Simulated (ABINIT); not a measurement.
# CrInF3 (Pm-3m) in ABINIT: notebook

The runs below take CrInF3 through relaxation of cell and atoms, single point, with PBE, PBEsol.

All numbers are computed with ABINIT 10.8.3 (patched build); they aren't measurements. Logs are shortened: lines on timing, memory, paths and dates and some standing lists are left out, and cuts for length are marked. The log counts tension as positive stress, the text compression.

**1. Starting point**

Symmetry: Pm-3m, No. 221, cubic system. The conventional cell has a = 3.973 Å, b = 3.973 Å, c = 3.973 Å, α = 90.00°, β = 90.00°, γ = 90.00°. Cr (site symmetry m-3m) is surrounded by 6 F at 1.99 Å. In (site symmetry m-3m) is surrounded by 12 F at 2.81 Å. F (site symmetry 4/mmm) is surrounded by 2 Cr at 1.99 Å.

The cell was built by a generator and needn't be a form met in nature.

**2. Relaxation of cell and atoms, PBE, collinear spin, ferromagnetic start**

run.abi reads:

```
# Pseudopotentials
pp_dirpath "./"
pseudos "Cr.GGA_PBE-JTH.xml, In.GGA_PBE-JTH.xml, F.GGA_PBE-JTH.xml"

# Structure
acell 3*1.0 Angstrom
rprim
     3.9732666400     0.0000000000     0.0000000000
     0.0000000000     3.9732666400     0.0000000000
     0.0000000000     0.0000000000     3.9732666400
ntypat 3
znucl 24 49 9
natom 5
typat 1 2 3 3 3
xcart
     0.0000000000     0.0000000000     0.0000000000
     3.7541928849     3.7541928849     3.7541928849
     3.7541928849     0.0000000000     0.0000000000
     0.0000000000     0.0000000000     3.7541928849
     0.0000000000     3.7541928849     0.0000000000
chkprim 0
chksymtnons 0
tolsym 1.0e-6

# Plane-wave basis
ecut 23.0
pawecutdg 45.0

# k points
kptopt 1
ngkpt 5 5 5
nshiftk 1
shiftk 0.0 0.0 0.0

# Exchange and correlation
ixc 11

# Bands and occupations
nband 30
occopt 3
tsmear 0.00183747

# Spin
nsppol 2
spinat
     0.0000000000     0.0000000000     3.0000000000
     0.0000000000     0.0000000000     0.0000000000
     0.0000000000     0.0000000000     0.0000000000
     0.0000000000     0.0000000000     0.0000000000
     0.0000000000     0.0000000000     0.0000000000

# SCF cycle
nstep 100
tolvrs 1.0e-9

# Output
iomode 3
prtwf 0
prtden 0
prteig 0
prtebands 0
prtvol 2

# Relaxation
ionmov 2
ntime 60
tolmxf 0.0001
optcell 2
dilatmx 1.15
ecutsm 0.5
chkdilatmx 0
```

Potentials or basis: JTH PAW PBE v2.0.

Started as:

```bash
$ abinit run.abi > log 2>&1
```

run.abo:

```text
.Version 10.8.3 of ABINIT
 Symmetries : space group Pm -3 m (#221); Bravais cP (primitive cubic)
================================================================================
 Values of the parameters that define the memory need of the present run
     intxc =       0    ionmov =       2      iscf =      17    lmnmax =      18
     lnmax =       6     mgfft =      40  mpssoang =       3    mqgrid =    3001
     natom =       5  nloc_mem =       2    nspden =       2   nspinor =       1
    nsppol =       2      nsym =      48    n1xccc =       1    ntypat =       3
    occopt =       3   xclevel =       2
       mpw =        3407          nfft =       64000          nkpt =          10
 PAW method is used; the additional fine FFT grid is defined by:
   mgfftf=        54    nfftf =    157464
================================================================================
================================================================================

--------------------------------------------------------------------------------
------------- Echo of variables that govern the present computation ------------
--------------------------------------------------------------------------------
 -outvars: echo values of preprocessed input variables --------
            acell      1.8897261259E+00  1.8897261259E+00  1.8897261259E+00 Bohr
              amu      5.19961000E+01  1.14820000E+02  1.89984032E+01
       chkdilatmx           0
          chkprim           0
      chksymtnons           0
          dilatmx      1.15000000E+00
             ecut      2.30000000E+01 Hartree
           ecutsm      5.00000000E-01 Hartree
           ionmov           2
              ixc          11
         kptrlatt        5    0    0      0    5    0      0    0    5
          kptrlen      3.75419289E+01
            natom           5
            nband          30
            ngfft          40      40      40
          ngfftdg          54      54      54
             nkpt          10
           nspden           2
           nsppol           2
            nstep         100
             nsym          48
            ntime          60
           ntypat           3
           occopt           3
          optcell           2
        pawecutdg      4.50000000E+01 Hartree
         pawxcdev           0
           prtden           0
        prtebands           0
           prteig           0
           prtvol           2
            prtwf           0
            rprim      3.9732666400E+00  0.0000000000E+00  0.0000000000E+00
                       0.0000000000E+00  3.9732666400E+00  0.0000000000E+00
                       0.0000000000E+00  0.0000000000E+00  3.9732666400E+00
          spgroup         221
           spinat      0.0000000000E+00  0.0000000000E+00  3.0000000000E+00
                       0.0000000000E+00  0.0000000000E+00  0.0000000000E+00
                       0.0000000000E+00  0.0000000000E+00  0.0000000000E+00
                       0.0000000000E+00  0.0000000000E+00  0.0000000000E+00
                       0.0000000000E+00  0.0000000000E+00  0.0000000000E+00
           tolmxf      1.00000000E-04
           tolsym      1.00000000E-06
           tolvrs      1.00000000E-09
           tsmear      1.83747000E-03 Hartree
            typat      1  2  3  3  3
           useylm           1
           xangst      0.0000000000E+00  0.0000000000E+00  0.0000000000E+00
                       1.9866333200E+00  1.9866333200E+00  1.9866333200E+00
                       1.9866333200E+00  0.0000000000E+00  0.0000000000E+00
                       0.0000000000E+00  0.0000000000E+00  1.9866333200E+00
                       0.0000000000E+00  1.9866333200E+00  0.0000000000E+00
            xcart      0.0000000000E+00  0.0000000000E+00  0.0000000000E+00
                       3.7541928874E+00  3.7541928874E+00  3.7541928874E+00
                       3.7541928874E+00  0.0000000000E+00  0.0000000000E+00
                       0.0000000000E+00  0.0000000000E+00  3.7541928874E+00
                       0.0000000000E+00  3.7541928874E+00  0.0000000000E+00
             xred      0.0000000000E+00  0.0000000000E+00  0.0000000000E+00
                       5.0000000000E-01  5.0000000000E-01  5.0000000000E-01
                       5.0000000000E-01  0.0000000000E+00  0.0000000000E+00
                       0.0000000000E+00  0.0000000000E+00  5.0000000000E-01
                       0.0000000000E+00  5.0000000000E-01  0.0000000000E+00
            znucl       24.00000   49.00000    9.00000

================================================================================

 chkinp: Checking input parameters for consistency.

================================================================================
== DATASET  1 ==================================================================
[... 959 lines left out ...]
   1.00000    1.00000    1.00000    1.00000    1.00000    1.00000    1.00000    1.00000
   1.00000    1.00000    1.00000    1.00000    1.00000    1.00000    1.00000    1.00000
   1.00000    0.08416    0.00000    0.00000    0.00000    0.00000
 kpt#  10, nband= 30, wtk=  0.06400, kpt=  0.4000  0.4000  0.4000 (reduced coord)
  -2.51305   -1.46177   -1.46177   -1.46177   -0.72848   -0.72704   -0.72704   -0.38099
  -0.38097   -0.38097   -0.38033   -0.38033   -0.12878   -0.09815   -0.09220   -0.09220
  -0.08957   -0.08957   -0.01994   -0.01994   -0.01882    0.04740    0.14067    0.14125
   0.14125    0.21336    0.21336    0.26394    0.28246    0.28246
      occupation numbers for kpt#  10
   1.00000    1.00000    1.00000    1.00000    1.00000    1.00000    1.00000    1.00000
   1.00000    1.00000    1.00000    1.00000    1.00000    1.00000    1.00000    1.00000
   1.00000    1.00000    1.00000    1.00000    1.00000    1.00000    1.00000    1.00000
   1.00000    0.00000    0.00000    0.00000    0.00000    0.00000
 Eigenvalues (hartree) for nkpt=  10  k points, SPIN DOWN:
 kpt#   1, nband= 30, wtk=  0.00800, kpt=  0.0000  0.0000  0.0000 (reduced coord)
  -2.37110   -1.32146   -1.32146   -1.32146   -0.73901   -0.72479   -0.72479   -0.38167
  -0.38167   -0.38071   -0.38071   -0.38071   -0.08588   -0.08588   -0.08588   -0.03179
  -0.03179   -0.03179   -0.03151   -0.03151   -0.03151   -0.01430    0.24608    0.24608
   0.24608    0.26102    0.26102    0.33575    0.33575    0.33575
      occupation numbers for kpt#   1
   1.00000    1.00000    1.00000    1.00000    1.00000    1.00000    1.00000    1.00000
   1.00000    1.00000    1.00000    1.00000    1.00000    1.00000    1.00000    1.00000
   1.00000    1.00000    1.00000    1.00000    1.00000    1.00000    0.00000    0.00000
   0.00000    0.00000    0.00000    0.00000    0.00000    0.00000
 kpt#   2, nband= 30, wtk=  0.04800, kpt=  0.2000  0.0000  0.0000 (reduced coord)
  -2.37110   -1.32159   -1.32145   -1.32145   -0.73741   -0.72496   -0.72472   -0.38185
  -0.38128   -0.38095   -0.38095   -0.38069   -0.09206   -0.08273   -0.08273   -0.05923
  -0.03647   -0.03647   -0.03295   -0.03078   -0.03078    0.01976    0.24641    0.24996
   0.24996    0.25965    0.26142    0.28772    0.33609    0.33609
      occupation numbers for kpt#   2
   1.00000    1.00000    1.00000    1.00000    1.00000    1.00000    1.00000    1.00000
[... 68 lines left out ...]
      occupation numbers for kpt#   9
   1.00000    1.00000    1.00000    1.00000    1.00000    1.00000    1.00000    1.00000
   1.00000    1.00000    1.00000    1.00000    1.00000    1.00000    1.00000    1.00000
   1.00000    1.00000    1.00000    1.00000    1.00000    1.00000    0.00000    0.00000
   0.00000    0.00000    0.00000    0.00000    0.00000    0.00000
 kpt#  10, nband= 30, wtk=  0.06400, kpt=  0.4000  0.4000  0.4000 (reduced coord)
  -2.37109   -1.32180   -1.32180   -1.32180   -0.72649   -0.72511   -0.72511   -0.38091
  -0.38090   -0.38090   -0.38028   -0.38028   -0.11902   -0.09070   -0.08343   -0.08343
  -0.07781   -0.07781   -0.01708   -0.01708   -0.01606    0.04842    0.26475    0.26613
   0.26613    0.27747    0.29461    0.29461    0.31386    0.31386
      occupation numbers for kpt#  10
   1.00000    1.00000    1.00000    1.00000    1.00000    1.00000    1.00000    1.00000
   1.00000    1.00000    1.00000    1.00000    1.00000    1.00000    1.00000    1.00000
   1.00000    1.00000    1.00000    1.00000    1.00000    1.00000    0.00000    0.00000
   0.00000    0.00000    0.00000    0.00000    0.00000    0.00000
 Total charge density [el/Bohr^3]
)     Maximum=    3.7339E+00  at reduced coord.    0.5000    0.5000    0.5000
)Next maximum=    3.5653E+00  at reduced coord.    0.5000    0.5000    0.5185
)     Minimum=    3.5633E-03  at reduced coord.    0.5000    0.5000    0.0000
)Next minimum=    3.5633E-03  at reduced coord.    0.5000    0.0000    0.5000
   Integrated=    4.8000E+01
 Spin up density      [el/Bohr^3]
)     Maximum=    1.8671E+00  at reduced coord.    0.5000    0.5000    0.5000
)Next maximum=    1.7828E+00  at reduced coord.    0.5000    0.5000    0.5185
)     Minimum=    1.8121E-03  at reduced coord.    0.5000    0.5000    0.0000
)Next minimum=    1.8121E-03  at reduced coord.    0.5000    0.0000    0.5000
   Integrated=    2.6000E+01
 Spin down density    [el/Bohr^3]
)     Maximum=    1.8667E+00  at reduced coord.    0.5000    0.5000    0.5000
)Next maximum=    1.7824E+00  at reduced coord.    0.5000    0.5000    0.5185
)     Minimum=    1.7512E-03  at reduced coord.    0.5000    0.5000    0.0000
)Next minimum=    1.7512E-03  at reduced coord.    0.5000    0.0000    0.5000
   Integrated=    2.2000E+01
 Magnetization (spin up - spin down) [el/Bohr^3]
)     Maximum=    5.0315E-01  at reduced coord.    0.0000    0.0000    0.0000
)Next maximum=    4.9080E-01  at reduced coord.    0.0000    0.0000    0.9815
)     Minimum=   -1.1507E-02  at reduced coord.    0.4074    0.0000    0.0000
)Next minimum=   -1.1507E-02  at reduced coord.    0.5926    0.0000    0.0000
   Integrated=    4.0000E+00
 Relative magnetization (=zeta, between -1 and 1)
)     Maximum=    6.1301E-01  at reduced coord.    0.8519    0.8519    0.8519
)Next maximum=    6.1301E-01  at reduced coord.    0.1481    0.8519    0.8519
)     Minimum=   -1.4717E-02  at reduced coord.    0.3889    0.0000    0.0000
)Next minimum=   -1.4717E-02  at reduced coord.    0.6111    0.0000    0.0000

--- !EnergyTerms
iteration_state     : {dtset: 1, itime: 5, icycle: 1, }
comment             : Components of total free energy in Hartree
kinetic             :  5.77066812929375E+01
hartree             :  6.85801769006448E+01
xc                  : -2.21536947741514E+01
Ewald energy        : -1.42639930895810E+02
psp_core            :  6.47522456286302E+00
local_psp           : -1.94193871544742E+02
PAW spherical_terms :  7.48443590284535E+00
internal            : -2.18740978555413E+02
'-kT*entropy'       : -3.70789276200087E-04
total_energy        : -2.18741349344689E+02
total_energy_eV     : -5.95225534498540E+03
...

--- !EnergyTermsDC
iteration_state     : {dtset: 1, itime: 5, icycle: 1, }
comment             : '"Double-counting" decomposition of free energy'
band_energy         : -2.18802415228804E+01
Ewald energy        : -1.42639930895810E+02
psp_core            :  6.47522456286302E+00
xc_dc               : -6.70852732423451E+01
PAW spherical_terms :  6.38924113012537E+00
internal            : -2.18740979968047E+02
'-kT*entropy'       : -3.70789276200087E-04
total_energy_dc     : -2.18741350757324E+02
total_energy_dc_eV  : -5.95225538342514E+03
...

--- !EnergyTermsWithPAWCore
iteration_state     : {dtset: 1, itime: 5, icycle: 1, }
comment             : 'Components of total free energy, including PAW core contributions'
Total energy        : -7.23238935180722E+03
Total energy DC     : -7.23238935321986E+03
Total energy (eV)   : -1.96803340133346E+05
Total energy DC (eV): -1.96803340171786E+05
...

 Cartesian components of stress tensor (hartree/bohr^3)
  sigma(1 1)= -2.56059187E-07  sigma(3 2)=  0.00000000E+00
  sigma(2 2)= -2.56059187E-07  sigma(3 1)=  0.00000000E+00
  sigma(3 3)= -2.56059187E-07  sigma(2 1)=  0.00000000E+00

-Cartesian components of stress tensor (GPa)         [Pressure=  7.5335E-03 GPa]
- sigma(1 1)= -7.53352139E-03  sigma(3 2)=  0.00000000E+00
- sigma(2 2)= -7.53352139E-03  sigma(3 1)=  0.00000000E+00
- sigma(3 3)= -7.53352139E-03  sigma(2 1)=  0.00000000E+00

== END DATASET(S) ==============================================================
================================================================================

 -outvars: echo values of variables after computation  --------
            acell      8.0283524747E+00  8.0283524747E+00  8.0283524747E+00 Bohr
           etotal     -2.1874135076E+02
            fcart     -0.0000000000E+00 -0.0000000000E+00 -0.0000000000E+00
                      -0.0000000000E+00 -0.0000000000E+00 -0.0000000000E+00
                      -0.0000000000E+00 -0.0000000000E+00 -0.0000000000E+00
                      -0.0000000000E+00 -0.0000000000E+00 -0.0000000000E+00
                      -0.0000000000E+00 -0.0000000000E+00 -0.0000000000E+00
           strten     -2.5605918749E-07 -2.5605918749E-07 -2.5605918749E-07
                       0.0000000000E+00  0.0000000000E+00  0.0000000000E+00
           xangst      0.0000000000E+00  0.0000000000E+00  0.0000000000E+00
                       2.1242105839E+00  2.1242105839E+00  2.1242105839E+00
                       2.1242105839E+00  0.0000000000E+00  0.0000000000E+00
                       0.0000000000E+00  0.0000000000E+00  2.1242105839E+00
                       0.0000000000E+00  2.1242105839E+00  0.0000000000E+00
             xred      0.0000000000E+00  0.0000000000E+00  0.0000000000E+00
                       5.0000000000E-01  5.0000000000E-01  5.0000000000E-01
                       5.0000000000E-01  0.0000000000E+00  0.0000000000E+00
                       0.0000000000E+00  0.0000000000E+00  5.0000000000E-01
                       0.0000000000E+00  5.0000000000E-01  0.0000000000E+00
 Calculation completed.
```

Wall time 10 min (1 thread of Arm Neoverse V1, shared host); peak memory 0.23 GiB.

What came out:

- Free energy: -5952.2554 eV
- Relaxed volume: 15.34 Å³/atom
- Relaxed cell: a = 4.248 Å, b = 4.248 Å, c = 4.248 Å, α = 90.00°, β = 90.00°, γ = 90.00°
- Space group after relaxing (to 0.05 Å): Pm-3m (No. 221)
- Energy gained by relaxing: 157.3 meV/atom
- Ionic steps: 5
- Pressure after relaxing: 0.0 GPa
- Band gap on the k mesh: none (metal or under the smearing width)
- Net moment: 4.00 μB per cell
- Site moments: Cr +3.51; In +0.01; F +0.02 μB
- Valence electrons inside the program's atomic spheres: Cr 11.95; In 11.00; F 5.67

The path:
```tsv
step	energy change (eV)	largest force (eV/Å)	pressure (GPa)	volume (Å³)
1	0.0000	0.0000	21.79	62.73
2	-0.4514	0.0000	12.53	67.00
3	-0.7677	0.0000	2.45	74.20
4	-0.7858	0.0000	0.38	76.28
5	-0.7863	0.0000	0.01	76.68
```

Final structure:
```xyz
5
Lattice="4.2484 0.0000 0.0000 0.0000 4.2484 0.0000 0.0000 0.0000 4.2484" Properties=species:S:1:pos:R:3 pbc="T T T"
Cr    0.0000    0.0000    0.0000
In    2.1242    2.1242    2.1242
F     2.1242    0.0000    0.0000
F     0.0000    0.0000    2.1242
F     0.0000    2.1242    0.0000
```

Caveat: the volume moved by over 15 %; a cell with one magnetic atom can't hold antiferromagnetic order, which such compounds often take; semilocal functionals often make such compounds metallic where correlation or magnetic order opens a gap, which also shifts bond lengths. With open d or f shells a metallic result of PBE can be an artefact of self-interaction; +U or a hybrid may open a gap.

(Part 1 of 2 ends here.)
